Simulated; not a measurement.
# Zr2AlN: from a guess to a relaxed structure, part 3 of 4

The task: take a trial cell of Zr2AlN to zero force and stress.

DFT PBE, scalar-relativistic, plane waves, PAW. The steps go on from the part before.

## 4. Another rough relaxation

The end of the coarse run is made exact in the group found at a tolerance of 0.06 Å and reduced to its primitive cell.

input.yaml

```yaml
crystal:
  lattice:
    - [2.5010988901, -5.1885460809, 0.0]
    - [2.5010988901, 5.1885460809, 0.0]
    - [0.0, 0.0, 3.1438454765]
  atoms:
    - { symbol: Zr, position: [0.6885058631, 0.3114941369, 0.0] }
    - { symbol: Zr, position: [0.3114941369, 0.6885058631, 0.0] }
    - { symbol: Al, position: [0.0, 0.0, 0.0] }
    - { symbol: "N", position: [0.5, 0.5, 0.0] }
basis:
  ecutwfc: 420
kpoints:
  mp_grid: { grid: [4, 4, 6] }
hamiltonian:
  xc: pbe
scf:
  occupations: { method: gaussian, width: 0.1 }
  lower_state_search: "off"
output:
  forces: true
  stress: true
  eigenvalues: true
relax:
  adjacent_minimum: "off"
  f_tol: 0.04
  max_steps: 70
  cell: { stress_tol: 0.4 }
```

Launch:

```console
$ dft run input.yaml --threads 1 --pin off --max-ram 2560MiB --backend cpu --events-out ev --progress --plain --runs-dir out
```

Standard output (excerpt; [...] marks lines left out):

```text
[...]
relax step   4: F+E_penalty+E_count = -9288.30393631 eV  Δ(F+E_penalty+E_count) = -8.357e-4 eV  max|allowed force component| = 9.638e-3 eV/Å  Δτ_max = 0.0000 Å  P = -0.032 GPa  Ω = 82.432 Å³  stress off target by 9.06e-2 GPa  SCF on the basis re-selected at this cell (its energy is not [...]
SCF converged after 4 iterations
Free energy (F): -9288.303936 eV
[...]
E sigma→0 (E₀):  -9288.296174 eV
[...]
  cell:  # Å, volume = 82.4325 Å³
    - [2.4978776431777563, -5.20860380434659, 0.0]
    - [2.4978776431777563, 5.20860380434659, 0.0]
    - [0.0, 0.0, 3.167931898385761]
  atoms:
    - { symbol: Zr, position: [0.6877939885050326, 0.3122060114949673, 0.0] }
    - { symbol: Zr, position: [0.3122060114949673, 0.6877939885050326, 0.0] }
    - { symbol: Al, position: [-2.089606906406119e-20, 2.089606906406119e-20, 0.0] }
    - { symbol: N, position: [0.49999999999999994, 0.49999999999999994, 0.0] }
```

Wall time 11 s (1 thread of Arm Neoverse V2, shared host); peak memory 0.37 GiB.

## 5. Spin check on a coarse mesh

input.yaml

```yaml
crystal:
  lattice:
    - [2.4978776432, -5.2086038043, 0.0]
    - [2.4978776432, 5.2086038043, 0.0]
    - [0.0, 0.0, 3.1679318984]
  atoms:
    - { symbol: Zr, position: [0.6877939885, 0.3122060115, 0.0], spin: 1.0 }
    - { symbol: Zr, position: [0.3122060115, 0.6877939885, 0.0], spin: 1.0 }
    - { symbol: Al, position: [0.0, 0.0, 0.0] }
    - { symbol: "N", position: [0.5, 0.5, 0.0] }
basis:
  ecutwfc: 420
kpoints:
  mp_grid: { grid: [4, 4, 6] }
hamiltonian:
  xc: pbe
scf:
  occupations: { method: gaussian, width: 0.1 }
  lower_state_search: "off"
output:
  forces: true
  stress: true
  eigenvalues: true
  populations: true
magnetization:
  spin_polarized: true
```

Launch:

```console
$ dft run input.yaml --threads 1 --pin off --max-ram 2560MiB --backend cpu --events-out ev --progress --plain --runs-dir out
```

Standard output (excerpt; [...] marks lines left out):

```text
[...]
SCF converged after 16 iterations
Magnetization: -0.0000 μB (16.0000 up, 16.0000 down)
Absolute magnetization: 0.0000 μB (∫|ρ↑−ρ↓|, with the PAW one-centre terms)
Spin contamination: 0.0000 ħ² per cell (⟨S²⟩ above its minimum at these occupations)
[...]
        0.000000       0.013533       0.000000
        0.000000       0.000000      -0.017893
  P = ⅓ Tr σ = -0.0317 GPa (-0.317 kbar)
--- Band table (eV; the first three rows and the last of 56) ---
[... band rows left out ...]
[...]
--- Löwdin populations: 4 sites ---
  site symbol       q [e]    m [muB]
     0     Zr     11.6649    -0.0000
     1     Zr     11.6649    -0.0000
     2     Al      3.0152    -0.0000
     3      N      5.5127    -0.0000
  spilling = 0.004445 (of n_electrons = 32.000000)
```

Wall time 10 s (1 thread of Arm Neoverse V2, shared host); peak memory 0.39 GiB.

Per atom:

| atom | Löwdin electrons |
| --- | --- |
| Zr1 | 11.67 |
| Zr2 | 11.67 |
| Al3 | 3.02 |
| N4 | 5.51 |

The same cell is solved with trial moments on Zr. The largest site moment that stays is 0.00 μB and the cell's total 0.00 μB. The workflow keeps spin only above 0.25 μB on a site, so the next run goes without spin.

(Continued in part 4 of 4.)
